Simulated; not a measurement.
# Zn3B2: one candidate structure, part 4 of 4

Aim: relax Zn3B2 from this start, tetradymite type (R-3m, No. 166), and see where it ends.

DFT PBE, scalar-relativistic, plane waves, PAW. Earlier steps stand in the parts before.

**6. Relaxing again on a mesh for the new cell**

Input file input.yaml:

```yaml
crystal:
  lattice:
    - [1.3796345686, 0.7965323896, 8.9036647919]
    - [-1.3796345686, 0.7965323896, 8.9036647919]
    - [0.0, -1.5930647792, 8.9036647919]
  atoms:
    - { symbol: Zn, position: [0.0, 0.0, 0.0] }
    - { symbol: Zn, position: [0.2088841614, 0.2088841614, 0.2088841614] }
    - { symbol: Zn, position: [0.7911158386, 0.7911158386, 0.7911158386] }
    - { symbol: B, position: [0.3968467027, 0.3968467027, 0.3968467027] }
    - { symbol: B, position: [0.6031532973, 0.6031532973, 0.6031532973] }
basis:
  ecutwfc: 420
kpoints:
  mp_grid: { grid: [18, 18, 18] }
hamiltonian:
  xc: pbe
scf:
  occupations: { method: gaussian, width: 0.1 }
output:
  forces: true
  stress: true
  eigenvalues: true
relax:
  adjacent_minimum: "off"
  f_tol: 0.01
  max_steps: 80
  cell: { stress_tol: 0.05 }
```

Run with:

```sh
> dft run input.yaml --threads 1 --pin off --max-ram 2560MiB --backend cpu --events-out ev --progress --plain --runs-dir out
```

Standard output:

```text
Warning: RAYON_NUM_THREADS=1 ignored (pool sized by the plan → 1); use --threads N
basis.fft_grid_basis auto: the FFT boxes are laid along the combinations [[1, 0, -1], [0, 1, -1], [0, 0, 1]] of the cell's own vectors, 2.759, 2.759 and 9.045 Å long. The dense box has 20×20×64 points. Along the cell's own vectors, as sized, it would have 64×64×64, 10.24 times as many. Of the 12 symmetry operations that the crystal satisfies within crystal.symmetry.tolerance (time reversal apart; of a slab, those that keep its plane) the dense box along the cell's own vectors carries 12, and the one as laid loses 8 of those. basis.fft_grid_basis: typed keeps the cell's own vectors: state it where this run's energies or levels are differenced outside the engine with another run's, or held beside a run that keeps those vectors.
Engine: dft, aarch64-unknown-linux-gnu
Pseudopotentials: kind: paw
Pseudopotential: Zn, paw, valence charge 12, recommended cutoff 420 eV (normal), Zn.paw
Pseudopotential: B, paw, valence charge 3, recommended cutoff 420 eV (normal), B.paw
Functional definition: PBE
  parameter kappa = 0.804
  parameter beta = 0.06672455060314922
  exchange = pbe_x(kappa = kappa, mu = beta*pi^2/3)
  correlation = pbe_c(beta = beta)
Crystal: 5 atoms, lattice volume = 58.707 Å³
Basis set: ecut = 420 eV, 1145 PW (Γ), FFT grids on a1−a3, a2−a3, a3, exchange–correlation on 40×40×128 points (8 copies of the dense FFT grid, shifted against one another)
Bands: 26, of which v1, the nominal top of the filled ones, is band 21 counted from 1 (20 counted from 0)
Symmetry: 12 space group operations
Space group: R-3m (ITA 166), of the structure as read, at distance tolerance 3.9e-5 Å
k-points: 580 of 5832
Non-local potential: Zn, projectors of the file, l = 0: 2, l = 1: 2, l = 2: 3, l = 3: 1
Non-local potential: B, projectors of the file, l = 0: 2, l = 1: 2, l = 2: 1
PAW form: soft (Blöchl's): semilocal exchange-correlation on the pseudo side does not see the compensation charge
PAW one-centre angular grid: Zn, 590 points (default); XC on 64 Gauss nodes
PAW one-centre angular grid: B, 110 points (default); XC on 64 Gauss nodes
Initial density: superposition of atomic densities (neutral atoms: chi_scale 0, normalization atom), corrected by the library's trained network
Initial wavefunctions: pseudopotential atomic-orbital guess
Functional: x = pbe(κ = 0.804, μ = 0.2195149727645171), c = pbe(β = 0.06672455060314922)
SCF iter   1: F=—  HF=-10264.786063 eV  |F-HF|=—  |Δ(HF+E_count)|=         —  Δρ=4.65e-3  dr2=7.25e-2  ethr=1.77e-3  ⟨swp⟩=5.7  Hψ=62349  notcnv=0
preconditioner: auto → none  [metal: Δε(μ)=0.007 eV  Ē_g=9.911 eV  σ=0.100 eV  W_gap=0.04  n_scr=6 (ndim 8)  ℏωp=31.4 eV  f_vac=0.000  D(μ)=1.81/eV (n_scr^D=6)  sad-step TF]
SCF iter   2: F=—  HF=-10264.784171 eV  |F-HF|=—  |Δ(HF+E_count)|=   1.89e-3  Δρ=4.01e-3  dr2=5.40e-2  ethr=1.73e-4  ⟨swp⟩=1.0  Hψ=19720  notcnv=0
SCF iter   3: F=—  HF=-10264.780573 eV  |F-HF|=—  |Δ(HF+E_count)|=   3.60e-3  Δρ=1.84e-3  dr2=2.34e-2  ethr=1.28e-4  ⟨swp⟩=2.0  Hψ=19000  notcnv=0  defer=1
SCF iter   4: F=—  HF=-10264.777945 eV  |F-HF|=—  |Δ(HF+E_count)|=   2.63e-3  Δρ=5.78e-4  dr2=3.73e-4  ethr=5.56e-5  ⟨swp⟩=1.2  Hψ=18922  notcnv=0  defer=9
SCF iter   5: F=—  HF=-10264.777908 eV  |F-HF|=—  |Δ(HF+E_count)|=   3.66e-5  Δρ=3.49e-4  dr2=7.68e-5  ethr=8.88e-7  ⟨swp⟩=2.9  Hψ=27346  notcnv=0  defer=9
SCF iter   6: F=—  HF=-10264.777912 eV  |F-HF|=—  |Δ(HF+E_count)|=   3.95e-6  Δρ=1.06e-4  dr2=6.28e-6  ethr=1.83e-7  ⟨swp⟩=2.3  Hψ=26387  notcnv=0  defer=12
SCF iter   7: F=—  HF=-10264.777912 eV  |F-HF|=—  |Δ(HF+E_count)|=   2.48e-7  Δρ=1.52e-5  dr2=1.07e-7  ethr=1.50e-8  ⟨swp⟩=2.9  Hψ=26341  notcnv=0  defer=12
SCF iter   8: F=-10264.777912 eV  HF=-10264.777912 eV  |F-HF|=2.22e-8  |Δ(HF+E_count)|=   7.38e-9  Δρ=6.87e-6  dr2=2.44e-8  ethr=2.38e-10  ⟨swp⟩=6.7  Hψ=60410  notcnv=0
SCF 1 converged in 8 iterations: F = -10264.777912 eV  dr2 = 2.44e-8
relax step   1: F+E_penalty+E_count = -10264.77791232 eV  Δ(F+E_penalty+E_count) = +0.000e0 eV  max|allowed force component| = 1.140e-1 eV/Å  Δτ_max = 0.0000 Å  P = +0.128 GPa  Ω = 58.707 Å³  (8 SCF iters, dr2 threshold 1.00e-7 eV, accepted)
Crystal: 5 atoms, lattice volume = 58.794 Å³
Initial density: handed on by an earlier stage of this run
Initial wavefunctions: those handed on with the density
iter 1 solved again at ethr=4.34e-7 eV; its pass at ethr=3.10e-3 eV (dr2=1.82e-4 eV) is discarded
SCF iter   1: F=—  HF=-10264.779216 eV  |F-HF|=—  |Δ(HF+E_count)|=         —  Δρ=6.32e-4  dr2=1.83e-4  ethr=4.34e-7  ⟨swp⟩=2.1  Hψ=74105  notcnv=0
preconditioner: auto → none  [metal: Δε(μ)=0.004 eV  Ē_g=9.894 eV  σ=0.100 eV  W_gap=0.02  n_scr=6 (ndim 8)  ℏωp=31.4 eV  f_vac=0.000  D(μ)=1.67/eV (n_scr^D=6)]
SCF iter   2: F=—  HF=-10264.779204 eV  |F-HF|=—  |Δ(HF+E_count)|=   1.16e-5  Δρ=2.29e-4  dr2=1.56e-4  ethr=4.34e-7  ⟨swp⟩=2.0  Hψ=26565  notcnv=0
SCF iter   3: F=—  HF=-10264.779191 eV  |F-HF|=—  |Δ(HF+E_count)|=   1.35e-5  Δρ=1.71e-4  dr2=6.79e-5  ethr=3.73e-7  ⟨swp⟩=2.2  Hψ=19433  notcnv=0
SCF iter   4: F=—  HF=-10264.779185 eV  |F-HF|=—  |Δ(HF+E_count)|=   5.87e-6  Δρ=1.06e-4  dr2=9.48e-6  ethr=1.62e-7  ⟨swp⟩=1.2  Hψ=15264  notcnv=0
iter 5 did not close the SCF: its close was put off for the readings that it lacked (scf_convergence_deferred on its scf_iter line)
SCF iter   5: F=-10264.779184 eV  HF=-10264.779184 eV  |F-HF|=2.21e-7  |Δ(HF+E_count)|=   8.52e-7  Δρ=2.82e-5  dr2=4.27e-7  ethr=2.26e-8  ⟨swp⟩=1.6  Hψ=15850  notcnv=0
SCF iter   6: F=-10264.779184 eV  HF=-10264.779184 eV  |F-HF|=1.20e-8  |Δ(HF+E_count)|=   1.32e-8  Δρ=6.16e-6  dr2=1.72e-8  ethr=1.02e-9  ⟨swp⟩=2.9  Hψ=53190  notcnv=0
SCF 2 converged in 6 iterations: F = -10264.779184 eV  dr2 = 1.72e-8
relax step   2: F+E_penalty+E_count = -10264.77918411 eV  Δ(F+E_penalty+E_count) = -1.272e-3 eV  max|allowed force component| = 5.548e-2 eV/Å  Δτ_max = 0.0072 Å  P = +0.053 GPa  Ω = 58.794 Å³  energy of the carried Pulay correction = -8.629e-5 eV  (6 SCF iters, dr2 threshold 5.00e-7 eV, accepted)
Crystal: 5 atoms, lattice volume = 58.835 Å³
Basis set: ecut = 420 eV, 1151 PW (Γ), FFT grids on a1−a3, a2−a3, a3, exchange–correlation on 40×40×128 points (8 copies of the dense FFT grid, shifted against one another)
iter 1 solved again at ethr=3.15e-7 eV; its pass at ethr=3.10e-3 eV (dr2=1.32e-4 eV) is discarded
SCF iter   1: F=—  HF=-10264.779522 eV  |F-HF|=—  |Δ(HF+E_count)|=         —  Δρ=5.18e-4  dr2=1.35e-4  ethr=3.15e-7  ⟨swp⟩=3.0  Hψ=73489  notcnv=0
preconditioner: auto → none  [metal: Δε(μ)=0.001 eV  Ē_g=9.890 eV  σ=0.100 eV  W_gap=0.01  n_scr=6 (ndim 8)  ℏωp=31.4 eV  f_vac=0.000  D(μ)=1.66/eV (n_scr^D=6)]
SCF iter   2: F=—  HF=-10264.779500 eV  |F-HF|=—  |Δ(HF+E_count)|=   2.21e-5  Δρ=1.48e-4  dr2=1.26e-5  ethr=3.15e-7  ⟨swp⟩=2.0  Hψ=26526  notcnv=0
SCF iter   3: F=—  HF=-10264.779498 eV  |F-HF|=—  |Δ(HF+E_count)|=   2.51e-6  Δρ=9.53e-5  dr2=5.92e-6  ethr=3.01e-8  ⟨swp⟩=2.0  Hψ=26404  notcnv=0
SCF iter   4: F=—  HF=-10264.779500 eV  |F-HF|=—  |Δ(HF+E_count)|=   1.71e-6  Δρ=6.43e-5  dr2=1.60e-5  ethr=1.41e-8  ⟨swp⟩=3.0  Hψ=26524  notcnv=0  recentre
SCF iter   5: F=—  HF=-10264.779497 eV  |F-HF|=—  |Δ(HF+E_count)|=   2.02e-6  Δρ=2.23e-5  dr2=2.90e-7  ethr=1.41e-8  ⟨swp⟩=3.0  Hψ=26044  notcnv=0
SCF iter   6: F=-10264.779497 eV  HF=-10264.779497 eV  |F-HF|=1.69e-9  |Δ(HF+E_count)|=   6.52e-9  Δρ=4.00e-6  dr2=4.33e-9  ethr=4.58e-10  ⟨swp⟩=4.0  Hψ=51587  notcnv=0
SCF 3 converged in 6 iterations: F = -10264.779497 eV  dr2 = 4.33e-9
relax step   3: F+E_penalty+E_count = -10264.77949749 eV  Δ(F+E_penalty+E_count) = -3.134e-4 eV  max|allowed force component| = 7.169e-3 eV/Å  Δτ_max = 0.0057 Å  P = -0.009 GPa  Ω = 58.835 Å³  energy of the carried Pulay correction = -1.273e-4 eV  (6 SCF iters, dr2 threshold 1.92e-7 eV, accepted)
Initial wavefunctions: pseudopotential atomic-orbital guess (no wavefunctions were taken with the density)
iter 1 solved again at ethr=3.13e-8 eV; its pass at ethr=3.10e-3 eV (dr2=1.31e-5 eV) is discarded
SCF iter   1: F=—  HF=-10264.779487 eV  |F-HF|=—  |Δ(HF+E_count)|=         —  Δρ=2.66e-4  dr2=8.66e-7  ethr=3.13e-8  ⟨swp⟩=3.0  Hψ=106200  notcnv=0
preconditioner: auto → none  [metal: Δε(μ)=0.001 eV  Ē_g=9.887 eV  σ=0.100 eV  W_gap=0.01  n_scr=6 (ndim 8)  ℏωp=31.4 eV  f_vac=0.000  D(μ)=1.65/eV (n_scr^D=6)]
SCF iter   2: F=—  HF=-10264.779599 eV  |F-HF|=—  |Δ(HF+E_count)|=   1.12e-4  Δρ=1.33e-4  dr2=2.19e-7  ethr=2.06e-9  ⟨swp⟩=1.0  Hψ=15080  notcnv=0
SCF iter   3: F=—  HF=-10264.779634 eV  |F-HF|=—  |Δ(HF+E_count)|=   3.50e-5  Δρ=5.55e-6  dr2=3.52e-8  ethr=5.22e-10  ⟨swp⟩=1.1  Hψ=15352  notcnv=0
SCF iter   4: F=—  HF=-10264.779634 eV  |F-HF|=—  |Δ(HF+E_count)|=  2.58e-10  Δρ=9.53e-7  dr2=4.43e-9  ethr=8.38e-11  ⟨swp⟩=2.4  Hψ=23923  notcnv=0
iter 5 did not close the SCF: its close was put off for the readings that it lacked (scf_convergence_deferred on its scf_iter line)
SCF iter   5: F=-10264.779634 eV  HF=-10264.779634 eV  |F-HF|=1.13e-10  |Δ(HF+E_count)|=  1.89e-10  Δρ=3.24e-7  dr2=2.19e-11  ethr=1.06e-11  ⟨swp⟩=1.8  Hψ=15934  notcnv=0
SCF iter   6: F=-10264.779634 eV  HF=-10264.779634 eV  |F-HF|=1.46e-11  |Δ(HF+E_count)|=  1.13e-10  Δρ=1.05e-7  dr2=1.66e-12  ethr=1.00e-12  ⟨swp⟩=3.0  Hψ=55516  notcnv=0
SCF 4 converged in 6 iterations: F = -10264.779634 eV  dr2 = 1.66e-12
relax step   4: F+E_penalty+E_count = -10264.77963425 eV  Δ(F+E_penalty+E_count) = -1.368e-4 eV  max|allowed force component| = 7.176e-3 eV/Å  Δτ_max = 0.0000 Å  P = -0.007 GPa  Ω = 58.835 Å³  stress off target by 2.39e-2 GPa  SCF on the basis re-selected at this cell (its energy is not comparable with the rows above)  (6 SCF iters)
basis re-selected at this cell: Δ(F+E_penalty+E_count) = -1.368e-4 eV, ΔP = +0.002 GPa vs the last step (what re-selecting the basis moved, of the pressure what is left beyond the Pulay correction that the steps carried, after the strain that the cell walked since its last selection, with what the two solves' SCF thresholds leave and, on support functions, any second-order correction that the steps lacked; it is no measure of the basis error at this ecutwfc). This SCF's stress stands 2.39e-2 GPa from its target on what of the cell is left free (relax.cell.stress_tol is 5.00e-2 GPa) and its largest allowed force component is 7.18e-3 eV/Å (relax.f_tol is 1.00e-2 eV/Å): within both
SCF converged after 6 iterations
Free energy (F): -10264.779634 eV
Harris-Foulkes:  -10264.779634 eV  (|F-HF|=1.46e-11)
Internal energy: -10264.771363 eV  (E = F + TS)
E sigma→0 (E₀):  -10264.775499 eV
Entropy (-TS):   -0.008271 eV (-1.654 meV/atom)
Fermi energy:    10.965809 eV
--- Per-component energies (eV) ---
  E_band       = 178.957380
  E_kinetic    = 477.324331
  E_local      = -4890.049604  (includes V_loc(G=0)·N_el)
  E_nonlocal   = 1855.439021
  E_hartree    = 2071.026220
  E_xc         = -475.393558
  E_vxc        = -231.746102  (∫ρ·V_xc dr)
  E_paw        = -5627.795538  (= ΣΔE_a)
  E_vpaw       = -1174.061699  (= ΣTr[D̂ρ^β])
  E_aug_tail   = -0.001059  (compensation charges beyond the density's cutoff)
  E_ewald      = -3675.321177
  E_smearing   = -0.008271  (= −TS)
  E_closure    = -0.000000  (closes the sum)
  Σ components = -10264.779634   (vs F -10264.779634, Δ=0.00e0)
--- Forces (eV/Å), atoms counted from 1 ---
  atom   1  Zn     0.00000000     0.00000000     0.00000000
  atom   2  Zn    -0.00000000     0.00000000    -0.00717558
  atom   3  Zn     0.00000000    -0.00000000     0.00717558
  atom   4  B      0.00000000    -0.00000000    -0.00527229
  atom   5  B     -0.00000000     0.00000000     0.00527229
  max |Σ_I F_I| component: 1.73e-18 eV/Å
--- Stress (GPa, compression-positive) ---
       -0.022880      -0.000000      -0.000000
       -0.000000      -0.022880       0.000000
       -0.000000       0.000000       0.023937
  P = ⅓ Tr σ = -0.0073 GPa (-0.073 kbar)
--- Band table (eV; the first three rows and the last of 580) ---
  k-point 0: bands = ["-1.2156", "0.1395", "1.3427", "2.7270", "3.0795", "3.3498", "3.3498", "3.3509", "3.3509", "3.4821", "3.5078", "3.5078", "3.7000", "3.7000", "3.8451", "3.8451", "3.8828", "3.8828", "6.5716", "6.6058", "14.9466", "16.6311", "16.6311", "16.7936", "16.7936", "17.0414"]
  k-point 1: bands = ["-1.1410", "0.1983", "1.4271", "2.7475", "3.0970", "3.3395", "3.3428", "3.3655", "3.3685", "3.4651", "3.4939", "3.5257", "3.6863", "3.6933", "3.8307", "3.8443", "3.8662", "3.8804", "6.5735", "6.7999", "14.9916", "16.3284", "16.5041", "16.5343", "16.7149", "17.1014"]
  k-point 2: bands = ["-0.9185", "0.3717", "1.6751", "2.8046", "3.1405", "3.3114", "3.3242", "3.4066", "3.4075", "3.4214", "3.4569", "3.5774", "3.6427", "3.6765", "3.8112", "3.8389", "3.8411", "3.8737", "6.7469", "7.1870", "15.1123", "15.5055", "15.8149", "16.1768", "16.4826", "17.2714"]
  k-point 579: bands = ["-1.0103", "-0.4413", "2.1313", "2.7839", "2.9835", "3.3480", "3.3480", "3.3543", "3.3543", "3.5053", "3.5053", "3.6998", "3.6998", "3.7916", "3.8466", "3.8466", "3.8824", "3.8824", "4.3432", "8.8689", "12.9048", "16.6232", "16.6232", "16.8021", "16.8021", "19.4811"]
--- Relaxed structure (3 steps of the walk, 3 accepted, 1 SCFs on fresh bases) ---
  F+E_penalty+E_count = -10264.77963425 eV   max|allowed force component| = 7.176e-3 eV/Å   (the final SCF, on the basis selected at the relaxed cell)
  cell:  # Å, volume = 58.8352 Å³
    - [1.382402997072933, 0.7981307424886033, 8.887445538744027]
    - [-1.382402997072933, 0.7981307424886033, 8.887445538744027]
    - [2.1116531234703977e-19, -1.5962614849772065, 8.887445538744027]
  atoms:
    - { symbol: Zn, position: [-2.597766974268765e-20, -2.5977669742687707e-20, -2.5977669742687683e-20] }
    - { symbol: Zn, position: [0.2089774038829705, 0.2089774038829705, 0.2089774038829705] }
    - { symbol: Zn, position: [0.7910225961170296, 0.7910225961170296, 0.7910225961170296] }
    - { symbol: B, position: [0.39636298252548646, 0.39636298252548646, 0.39636298252548646] }
    - { symbol: B, position: [0.6036370174745135, 0.6036370174745135, 0.6036370174745135] }
```

Wall time 3.6 min (1 thread of Arm Neoverse V1, shared host); peak memory 0.92 GiB.

The steps of the relaxation:

| step | energy from step 1 (eV/cell) | largest force component (eV/Å) | pressure (GPa) | volume (Å³) |
| --- | --- | --- | --- | --- |
| 1 | 0.0000 | 0.1140 | 0.13 | 58.71 |
| 2 | -0.0013 | 0.0555 | 0.05 | 58.79 |
| 3 | -0.0016 | 0.0072 | -0.01 | 58.84 |
| 4 | -0.0017 | 0.0072 | -0.01 | 58.84 |

Step 1 is the start. Step 4 repeats the geometry before it on a plane-wave basis chosen anew for that cell, so its energy need not be comparable with the rows above.

Lengths and angles in the start's conventional setting:

|  | before | after | change |
| --- | --- | --- | --- |
| a (Å) | 2.759 | 2.765 | +0.2 % |
| b (Å) | 2.759 | 2.765 | +0.2 % |
| c (Å) | 26.711 | 26.662 | -0.2 % |
| volume (Å³/atom) | 11.74 | 11.77 | +0.2 % |
| shortest distance (Å) | 2.278 | 2.285 | +0.3 % |
| space group (0.01 Å) | R-3m | R-3m | same |

The run keeps the 12 symmetry operations of the start, so it could not have lowered the symmetry.

**7. Changing settings: chi_scale 0.1, eigensolver.kind davidson**

Input file input.yaml:

```yaml
crystal:
  lattice:
    - [1.3824029971, 0.7981307425, 8.8874455387]
    - [-1.3824029971, 0.7981307425, 8.8874455387]
    - [0.0, -1.596261485, 8.8874455387]
  atoms:
    - { symbol: Zn, position: [0.0, 0.0, 0.0] }
    - { symbol: Zn, position: [0.2089774039, 0.2089774039, 0.2089774039] }
    - { symbol: Zn, position: [0.7910225961, 0.7910225961, 0.7910225961] }
    - { symbol: B, position: [0.3963629825, 0.3963629825, 0.3963629825] }
    - { symbol: B, position: [0.6036370175, 0.6036370175, 0.6036370175] }
basis:
  ecutwfc: 420
kpoints:
  mp_grid: { grid: [18, 18, 18] }
hamiltonian:
  xc: pbe
scf:
  occupations: { method: gaussian, width: 0.1 }
  initial_density: { chi_scale: 0.1 }
  eigensolver: { kind: davidson }
output:
  forces: true
  eigenvalues: true
  stress: true
```

Run with:

```sh
> dft run input.yaml --threads 1 --pin off --max-ram 2560MiB --backend cpu --events-out ev --progress --plain --runs-dir out
```

Standard output, shortened:

```text
Warning: RAYON_NUM_THREADS=1 ignored (pool sized by the plan → 1); use --threads N
[...]
[... 4 set-up lines as earlier in the session ...]
[...]
Crystal: 5 atoms, lattice volume = 58.835 Å³
[...]
  atom   2  Zn     0.00000000    -0.00000000    -0.00714816
  atom   3  Zn     0.00000000     0.00000000     0.00714816
  atom   4  B      0.00000000    -0.00000000    -0.00523445
  atom   5  B      0.00000000     0.00000000     0.00523445
[...]
--- Stress (GPa, compression-positive) ---
       -0.022981       0.000000       0.000000
        0.000000      -0.022981      -0.000000
        0.000000      -0.000000       0.023517
  P = ⅓ Tr σ = -0.0075 GPa (-0.075 kbar)
--- Band table (eV; the first three rows and the last of 580) ---
[... band rows left out ...]
[...]
```

Wall time 88 s (1 thread of Arm Neoverse V1, shared host); peak memory 0.69 GiB.

| run | ending | energy change | pressure (GPa) | gap (eV) | force (eV/Å) | cycles | time |
| --- | --- | --- | --- | --- | --- | --- | --- |
| step 6 | converged | 0 | 0.0 | 0.00 | 0.01 | - | 3.6 min |
| variant | converged | 0.0 meV/atom | 0.0 | 0.00 | 0.01 | 10 | 88 s |

Same state: the changed start and solver leaves the energy within 0.5 meV/atom.

**8. Results**

The summary covers parts 1 to 4. Changes of volume or cell count from the first structure of part 1.

Formation energies count from the elements, computed with the same settings in runs not shown here.

```
                          quantity                                                                        value
               cell (conventional)  a = 2.765 Å, b = 2.765 Å, c = 26.662 Å, α = 90.00°, β = 90.00°, γ = 120.00°
                       space group                                                               R-3m (No. 166)
                            volume                                                                11.77 Å³/atom
                   gap on the mesh                                                                 none (metal)
formation energy from the elements                                                               +0.829 eV/atom
```

What this shows: The space group stayed R-3m, and from the first guess the volume went from 11.19 to 11.77 Å³/atom. The formation energy of +0.83 eV/atom is positive, so the elements lie lower than this structure; another structure of the compound can lie lower.
